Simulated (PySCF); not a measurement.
# Tl: excitation energies in def2-QZVPPD with ECP60, part 2 of 2

Each state of thallium is computed at each level; their differences give the excitation energy. How far do the methods differ?

PySCF 2.14.0; def2-QZVPPD with ECP60, scalar relativity through the core potential. The scripts are equivalent inputs of a driver's runs. Earlier steps stand in the parts before.

## (4) Tl [Xe] 4f14 5d10 6s1 6p2: the ladder of methods

UHF:

input.py

```python
from pyscf import gto, scf, dft, mp, cc
import basis_set_exchange as bse
txt = bse.get_basis("def2-QZVPPD", elements=["Tl"], fmt="nwchem", header=False)
cut = txt.index("\nECP")
mol = gto.M(atom="Tl 0 0 0", charge=0, spin=3, symmetry="D2h",
            basis=gto.basis.parse(txt[:cut]),
            ecp={"Tl": gto.basis.parse_ecp(txt[cut:])})
mf = scf.UHF(mol)
mf.irrep_nelec = {'Ag': (4, 3), 'B1g': (1, 1), 'B2g': (1, 1), 'B3g': (1, 1), 'B1u': (2, 1), 'B2u': (2, 1), 'B3u': (1, 1)}
mf.kernel()
```

Standard output:

```text
damping factor = 0
level_shift factor = 0
DIIS = <class 'pyscf.scf.diis.CDIIS'>
diis_start_cycle = 1
diis_space = 10
diis_damp = 0
SCF conv_tol = 1e-09
SCF conv_tol_grad = None
number electrons alpha = 12  beta = 9
cycle= 1 E= -171.357163662362  delta_E= -0.002  |g|= 0.0142  |ddm|= 0.056
cycle= 2 E= -171.357437696057  delta_E= -0.000274  |g|= 0.00637  |ddm|= 0.0215
cycle= 3 E= -171.357516826559  delta_E= -7.91e-05  |g|= 0.00173  |ddm|= 0.0169
cycle= 4 E= -171.357523187557  delta_E= -6.36e-06  |g|= 0.000406  |ddm|= 0.00583
cycle= 5 E= -171.357523366876  delta_E= -1.79e-07  |g|= 9.3e-05  |ddm|= 0.000978
cycle= 6 E= -171.357523375068  delta_E= -8.19e-09  |g|= 1.09e-05  |ddm|= 0.00024
cycle= 7 E= -171.357523375265  delta_E= -1.97e-10  |g|= 1.88e-06  |ddm|= 3.82e-05
converged SCF energy = -171.357523375265  <S^2> = 3.7578842  2S+1 = 4.0039402
```

CPU time 1.3 s on a shared host, the integrals not counted.

Orbital energies by shell (radii are means over both spins):

```tsv
shell	electrons	mean orbital energy (eV)	spread (eV)	rms radius (bohr)
5s α	1	-155.16	0	0.952
5s β	1	-154.82	0	0.952
5p α	3	-95.928	0.127	1.09
5p β	3	-95.838	0.338	1.09
5d α	5	-24.543	0.269	1.49
5d β	5	-24.015	0.514	1.49
6s α	1	-15.709	0	2.75
6p α	2	-6.686	0	3.72
```

⟨S²⟩ = 3.758, ⟨L²⟩ = 2.03.

Energies and moments cover only the electrons outside the core potential. Spin-orbit coupling is strong in this species (close to jj coupling), so the high-spin LS determinant is a model state, not a physical level.

LDA:

input.py differs from the last one in:

```diff
@@ -7,3 +7,3 @@
             ecp={"Tl": gto.basis.parse_ecp(txt[cut:])})
-mf = scf.UHF(mol)
+mf = dft.UKS(mol, xc="LDA,VWN")
 mf.irrep_nelec = {'Ag': (4, 3), 'B1g': (1, 1), 'B2g': (1, 1), 'B3g': (1, 1), 'B1u': (2, 1), 'B2u': (2, 1), 'B3u': (1, 1)}
```

Standard output:

```text
damping factor = 0
level_shift factor = 0
DIIS = <class 'pyscf.scf.diis.CDIIS'>
diis_start_cycle = 1
diis_space = 10
diis_damp = 0
SCF conv_tol = 1e-09
SCF conv_tol_grad = None
number electrons alpha = 12  beta = 9
XC functionals = LDA,VWN
    P. A. M. Dirac.,  Math. Proc. Cambridge Philos. Soc. 26, 376 (1930)
    F. Bloch.,  Z. Phys. 57, 545 (1929)
    S. H. Vosko, L. Wilk, and M. Nusair.,  Can. J. Phys. 58, 1200 (1980)
cycle= 1 E= -172.018394213837  delta_E= -0.0154  |g|= 0.0811  |ddm|= 0.363
cycle= 2 E= -172.018274906755  delta_E= 0.000119  |g|= 0.0817  |ddm|= 0.152
cycle= 3 E= -172.020453128588  delta_E= -0.00218  |g|= 0.00156  |ddm|= 0.0775
cycle= 4 E= -172.020454619949  delta_E= -1.49e-06  |g|= 0.00024  |ddm|= 0.00331
cycle= 5 E= -172.020454649146  delta_E= -2.92e-08  |g|= 1.5e-05  |ddm|= 0.000327
cycle= 6 E= -172.020454649242  delta_E= -9.63e-11  |g|= 9.73e-07  |ddm|= 2.12e-05
converged SCF energy = -172.020454649242  <S^2> = 3.7517415  2S+1 = 4.0008707
```

It used 1.1 s of CPU time after the integrals (shared host).

PBE:

input.py differs from the last one in:

```diff
@@ -7,3 +7,3 @@
             ecp={"Tl": gto.basis.parse_ecp(txt[cut:])})
-mf = dft.UKS(mol, xc="LDA,VWN")
+mf = dft.UKS(mol, xc="PBE")
 mf.irrep_nelec = {'Ag': (4, 3), 'B1g': (1, 1), 'B2g': (1, 1), 'B3g': (1, 1), 'B1u': (2, 1), 'B2u': (2, 1), 'B3u': (1, 1)}
```

Standard output:

```text
damping factor = 0
level_shift factor = 0
DIIS = <class 'pyscf.scf.diis.CDIIS'>
diis_start_cycle = 1
diis_space = 10
diis_damp = 0
SCF conv_tol = 1e-09
SCF conv_tol_grad = None
number electrons alpha = 12  beta = 9
XC functionals = PBE
    J. P. Perdew, K. Burke, and M. Ernzerhof.,  Phys. Rev. Lett. 77, 3865 (1996)
    J. P. Perdew, K. Burke, and M. Ernzerhof.,  Phys. Rev. Lett. 78, 1396 (1997)
    J. P. Perdew, K. Burke, and M. Ernzerhof.,  Phys. Rev. Lett. 77, 3865 (1996)
    J. P. Perdew, K. Burke, and M. Ernzerhof.,  Phys. Rev. Lett. 78, 1396 (1997)
cycle= 1 E= -172.307028996321  delta_E= -0.0132  |g|= 0.0374  |ddm|= 0.336
cycle= 2 E= -172.307037873114  delta_E= -8.88e-06  |g|= 0.0375  |ddm|= 0.0754
cycle= 3 E= -172.307507615841  delta_E= -0.00047  |g|= 0.000983  |ddm|= 0.0358
cycle= 4 E= -172.307508065476  delta_E= -4.5e-07  |g|= 0.000144  |ddm|= 0.00188
cycle= 5 E= -172.307508075417  delta_E= -9.94e-09  |g|= 1.13e-05  |ddm|= 0.000227
cycle= 6 E= -172.307508075478  delta_E= -6.14e-11  |g|= 1.33e-06  |ddm|= 1.74e-05
converged SCF energy = -172.307508075478  <S^2> = 3.7523444  2S+1 = 4.001172
```

CPU time 1.9 s on a shared host, the integrals not counted.

PBE0:

input.py differs from the last one in:

```diff
@@ -7,3 +7,3 @@
             ecp={"Tl": gto.basis.parse_ecp(txt[cut:])})
-mf = dft.UKS(mol, xc="PBE")
+mf = dft.UKS(mol, xc="PBE0")
 mf.irrep_nelec = {'Ag': (4, 3), 'B1g': (1, 1), 'B2g': (1, 1), 'B3g': (1, 1), 'B1u': (2, 1), 'B2u': (2, 1), 'B3u': (1, 1)}
```

Standard output:

```text
damping factor = 0
level_shift factor = 0
DIIS = <class 'pyscf.scf.diis.CDIIS'>
diis_start_cycle = 1
diis_space = 10
diis_damp = 0
SCF conv_tol = 1e-09
SCF conv_tol_grad = None
number electrons alpha = 12  beta = 9
XC functionals = PBE0
    C. Adamo and V. Barone.,  J. Chem. Phys. 110, 6158 (1999)
    M. Ernzerhof and G. E. Scuseria.,  J. Chem. Phys. 110, 5029 (1999)
cycle= 1 E= -172.283661145847  delta_E= -0.00815  |g|= 0.0188  |ddm|= 0.236
cycle= 2 E= -172.283799505269  delta_E= -0.000138  |g|= 0.0118  |ddm|= 0.0465
cycle= 3 E= -172.283847078921  delta_E= -4.76e-05  |g|= 0.00211  |ddm|= 0.0125
cycle= 4 E= -172.283849982478  delta_E= -2.9e-06  |g|= 0.000228  |ddm|= 0.00445
cycle= 5 E= -172.283850068127  delta_E= -8.56e-08  |g|= 3.48e-05  |ddm|= 0.000705
cycle= 6 E= -172.283850070173  delta_E= -2.05e-09  |g|= 2.37e-06  |ddm|= 0.000133
cycle= 7 E= -172.283850070181  delta_E= -7.9e-12  |g|= 1.02e-07  |ddm|= 1.36e-05
converged SCF energy = -172.283850070181  <S^2> = 3.753095  2S+1 = 4.0015472
```

CPU time 2.5 s on a shared host, the integrals not counted.

r2SCAN:

input.py differs from the last one in:

```diff
@@ -7,3 +7,3 @@
             ecp={"Tl": gto.basis.parse_ecp(txt[cut:])})
-mf = dft.UKS(mol, xc="PBE0")
+mf = dft.UKS(mol, xc="R2SCAN")
 mf.irrep_nelec = {'Ag': (4, 3), 'B1g': (1, 1), 'B2g': (1, 1), 'B3g': (1, 1), 'B1u': (2, 1), 'B2u': (2, 1), 'B3u': (1, 1)}
```

Standard output:

```text
damping factor = 0
level_shift factor = 0
DIIS = <class 'pyscf.scf.diis.CDIIS'>
diis_start_cycle = 1
diis_space = 10
diis_damp = 0
SCF conv_tol = 1e-09
SCF conv_tol_grad = None
number electrons alpha = 12  beta = 9
XC functionals = R2SCAN
    J. W. Furness, A. D. Kaplan, J. Ning, J. P. Perdew, and J. Sun.,  J. Phys. Chem. Lett. 11, 8208-8215 (2020)
    J. W. Furness, A. D. Kaplan, J. Ning, J. P. Perdew, and J. Sun.,  J. Phys. Chem. Lett. 11, 9248-9248 (2020)
    J. W. Furness, A. D. Kaplan, J. Ning, J. P. Perdew, and J. Sun.,  J. Phys. Chem. Lett. 11, 8208-8215 (2020)
    J. W. Furness, A. D. Kaplan, J. Ning, J. P. Perdew, and J. Sun.,  J. Phys. Chem. Lett. 11, 9248-9248 (2020)
cycle= 1 E= -172.363367657118  delta_E= -0.00894  |g|= 0.0112  |ddm|= 0.29
cycle= 2 E= -172.363423698918  delta_E= -5.6e-05  |g|= 0.00585  |ddm|= 0.0347
cycle= 3 E= -172.363434422166  delta_E= -1.07e-05  |g|= 0.00212  |ddm|= 0.00763
cycle= 4 E= -172.363436116772  delta_E= -1.69e-06  |g|= 0.000196  |ddm|= 0.00305
cycle= 5 E= -172.363436138105  delta_E= -2.13e-08  |g|= 1.33e-05  |ddm|= 0.000467
cycle= 6 E= -172.363436138228  delta_E= -1.23e-10  |g|= 2.3e-06  |ddm|= 3.89e-05
converged SCF energy = -172.363436138228  <S^2> = 3.7556442  2S+1 = 4.0028211
```

CPU time 3.7 s on a shared host, the integrals not counted.

r2SCANh:

input.py differs from the last one in:

```diff
@@ -7,3 +7,3 @@
             ecp={"Tl": gto.basis.parse_ecp(txt[cut:])})
-mf = dft.UKS(mol, xc="R2SCAN")
+mf = dft.UKS(mol, xc="HYB_MGGA_XC_R2SCANH")
 mf.irrep_nelec = {'Ag': (4, 3), 'B1g': (1, 1), 'B2g': (1, 1), 'B3g': (1, 1), 'B1u': (2, 1), 'B2u': (2, 1), 'B3u': (1, 1)}
```

Standard output:

```text
damping factor = 0
level_shift factor = 0
DIIS = <class 'pyscf.scf.diis.CDIIS'>
diis_start_cycle = 1
diis_space = 10
diis_damp = 0
SCF conv_tol = 1e-09
SCF conv_tol_grad = None
number electrons alpha = 12  beta = 9
XC functionals = HYB_MGGA_XC_R2SCANH
    M. Bursch, H. Neugebauer, S. Ehlert, and S. Grimme.,  J. Chem. Phys. 156, 134105 (2022)
cycle= 1 E= -172.34318847164  delta_E= -0.00787  |g|= 0.0107  |ddm|= 0.261
cycle= 2 E= -172.343271758753  delta_E= -8.33e-05  |g|= 0.00362  |ddm|= 0.0341
cycle= 3 E= -172.34327739941  delta_E= -5.64e-06  |g|= 0.00215  |ddm|= 0.00666
cycle= 4 E= -172.343279194788  delta_E= -1.8e-06  |g|= 0.000231  |ddm|= 0.003
cycle= 5 E= -172.343279234097  delta_E= -3.93e-08  |g|= 2.39e-05  |ddm|= 0.000522
cycle= 6 E= -172.343279234643  delta_E= -5.47e-10  |g|= 2.37e-06  |ddm|= 7.82e-05
converged SCF energy = -172.343279234643  <S^2> = 3.7555392  2S+1 = 4.0027687
```

It used 4.2 s of CPU time after the integrals (shared host).

M06-L:

input.py differs from the last one in:

```diff
@@ -7,3 +7,3 @@
             ecp={"Tl": gto.basis.parse_ecp(txt[cut:])})
-mf = dft.UKS(mol, xc="HYB_MGGA_XC_R2SCANH")
+mf = dft.UKS(mol, xc="M06L")
 mf.irrep_nelec = {'Ag': (4, 3), 'B1g': (1, 1), 'B2g': (1, 1), 'B3g': (1, 1), 'B1u': (2, 1), 'B2u': (2, 1), 'B3u': (1, 1)}
```

Standard output:

```text
damping factor = 0
level_shift factor = 0
DIIS = <class 'pyscf.scf.diis.CDIIS'>
diis_start_cycle = 1
diis_space = 10
diis_damp = 0
SCF conv_tol = 1e-09
SCF conv_tol_grad = None
number electrons alpha = 12  beta = 9
XC functionals = M06L
    Y. Zhao and D. G. Truhlar.,  J. Chem. Phys. 125, 194101 (2006)
    Y. Zhao and D. G. Truhlar.,  J. Chem. Phys. 125, 194101 (2006)
    Y. Zhao and D. G. Truhlar.,  Theor. Chem. Acc. 120, 215 (2008)
cycle= 1 E= -172.369805363749  delta_E= -0.0086  |g|= 0.0148  |ddm|= 0.343
cycle= 2 E= -172.369918658315  delta_E= -0.000113  |g|= 0.00985  |ddm|= 0.0662
cycle= 3 E= -172.369944991547  delta_E= -2.63e-05  |g|= 0.00275  |ddm|= 0.0224
cycle= 4 E= -172.369951111762  delta_E= -6.12e-06  |g|= 0.00371  |ddm|= 0.0113
cycle= 5 E= -172.369953631578  delta_E= -2.52e-06  |g|= 0.00508  |ddm|= 0.00432
cycle= 6 E= -172.369955025717  delta_E= -1.39e-06  |g|= 0.00383  |ddm|= 0.00148
cycle= 7 E= -172.369955842504  delta_E= -8.17e-07  |g|= 0.00599  |ddm|= 0.0029
cycle= 8 E= -172.369954223653  delta_E= 1.62e-06  |g|= 0.00548  |ddm|= 0.00228
cycle= 9 E= -172.369953799268  delta_E= 4.24e-07  |g|= 0.00481  |ddm|= 0.00187
cycle= 10 E= -172.369950769453  delta_E= 3.03e-06  |g|= 0.00551  |ddm|= 0.0045
[... 97 lines left out ...]
cycle= 42 E= -172.369905866888  delta_E= -0.000153  |g|= 0.00857  |ddm|= 0.0327
cycle= 43 E= -172.369937511728  delta_E= -3.16e-05  |g|= 0.00527  |ddm|= 0.0126
cycle= 44 E= -172.369940391151  delta_E= -2.88e-06  |g|= 0.00505  |ddm|= 0.00148
cycle= 45 E= -172.369941819574  delta_E= -1.43e-06  |g|= 0.00515  |ddm|= 0.00107
cycle= 46 E= -172.369942890373  delta_E= -1.07e-06  |g|= 0.00514  |ddm|= 0.000684
cycle= 47 E= -172.369951840118  delta_E= -8.95e-06  |g|= 0.00598  |ddm|= 0.00458
cycle= 48 E= -172.369956798422  delta_E= -4.96e-06  |g|= 0.00478  |ddm|= 0.00447
cycle= 49 E= -172.369953207074  delta_E= 3.59e-06  |g|= 0.00539  |ddm|= 0.00304
cycle= 50 E= -172.36995584754  delta_E= -2.64e-06  |g|= 0.00673  |ddm|= 0.00257
cycle= 51 E= -172.369957067685  delta_E= -1.22e-06  |g|= 0.00348  |ddm|= 0.00156
[... the stored log ends here ...]
```

CPU time 1.8 min on a shared host, the integrals not counted.

This run did not converge, so its energy enters no difference.

MP2 (valence):

input.py differs from the last one in:

```diff
@@ -7,4 +7,5 @@
             ecp={"Tl": gto.basis.parse_ecp(txt[cut:])})
-mf = dft.UKS(mol, xc="M06L")
+mf = scf.UHF(mol)
 mf.irrep_nelec = {'Ag': (4, 3), 'B1g': (1, 1), 'B2g': (1, 1), 'B3g': (1, 1), 'B1u': (2, 1), 'B2u': (2, 1), 'B3u': (1, 1)}
 mf.kernel()
+mp.UMP2(mf, frozen=9).kernel()
```

This step left no log, only its results.

CPU time 0.21 s on a shared host, the integrals not counted.

With 3 electrons correlated, the MP2 correlation energy is -0.00690 hartree (-0.00690 same spin, 0.00000 opposite spin); the SCS form gives -0.00230. Largest pairs of shells: 6p-6p -0.0035, 6s-6p -0.0034, 6s-6s 0.0000.

MP2 (valence and next inner shell):

input.py differs from the last one in:

```diff
@@ -10,2 +10,2 @@
 mf.kernel()
-mp.UMP2(mf, frozen=9).kernel()
+mp.UMP2(mf, frozen=0).kernel()
```

This step left no log, only its results.

It used 1 s of CPU time after the integrals (shared host).

With 21 electrons correlated, the MP2 correlation energy is -0.50367 hartree (-0.18481 same spin, -0.31885 opposite spin); the SCS form gives -0.44423. Largest pairs of shells: 5d-5d -0.2805, 5p-5d -0.0790, 5d-6p -0.0396, 5d-6s -0.0349, 5p-5p -0.0287.

Radial density 4πr²ρ of Tl at UHF, the electrons outside the core potential:

```tsv
r (bohr)	density	spin density
0.0219	1.04e-05	0.000
0.0369	1.89e-05	0.000
0.0620	3.93e-05	0.000
0.104	0.000178	0.000
0.175	0.00199	0.000
0.295	0.0575	0.001
0.496	2.52	0.059
0.835	18.3	0.032
1.40	11.0	0.139
2.36	2.38	1.193
3.97	0.615	0.593
6.68	0.0523	0.052
11.2	0.000391	0.000
```

## (5) How the shells move

Highest occupied Hartree-Fock shell of each state: Tl [Xe] 4f14 5d10 6s1 6p1 6d1 6d α at -1.470 eV; Tl [Xe] 4f14 5d10 6s1 6p2 6p α at -6.686 eV.

## (6) Differences of total energies

Excitation energy: Tl [Xe] 4f14 5d10 6s2 6p1 (2P) → Tl [Xe] 4f14 5d10 6s1 6p1 6d1 (high-spin determinant).

```tsv
method	value (eV)
UHF	9.169
LDA	11.223
PBE	10.737
PBE0	10.541
r2SCAN	10.724
r2SCANh	10.676
PW91	10.802
TPSSh	10.593
MP2 (valence)	9.818
SCS-MP2 (valence)	9.993
MP2 (valence and next inner shell)	11.230
SCS-MP2 (valence and next inner shell)	11.196
```

The determinant of Tl mixes LS terms, which raises its energy at the Hartree-Fock and MP2 levels.

Excitation energy: Tl [Xe] 4f14 5d10 6s2 6p1 (2P) → Tl [Xe] 4f14 5d10 6s1 6p2 (4P).

```tsv
method	value (eV)
UHF	4.300
LDA	6.479
PBE	6.217
PBE0	5.862
r2SCAN	5.863
r2SCANh	5.775
MP2 (valence)	4.877
SCS-MP2 (valence)	5.101
MP2 (valence and next inner shell)	6.123
SCS-MP2 (valence and next inner shell)	6.198
```

Spin-orbit coupling is strong in these open shells (close to jj coupling). The scalar numbers leave it out, so it can dominate the gap to the real levels.

The differences also use runs on Tl [Xe] 4f14 5d10 6s2 6p1 (2P), which are not shown here.

## (7) Summary of results

The summary covers parts 1 to 2.

| quantity | value |
| --- | --- |
| excitation energy, Tl → [Xe] 4f14 5d10 6s1 6p1 6d1 | UHF 9.169, MP2 (valence and next inner shell) 11.230 eV |
| excitation energy, Tl → [Xe] 4f14 5d10 6s1 6p2 | UHF 4.300, MP2 (valence and next inner shell) 6.123 eV |

What this shows: For the first difference the methods span 2.061 eV, from UHF (9.169) to MP2 (valence and next inner shell) (11.230). No reference value is at hand in this session. All values hold for this basis alone; no basis-set limit was taken.
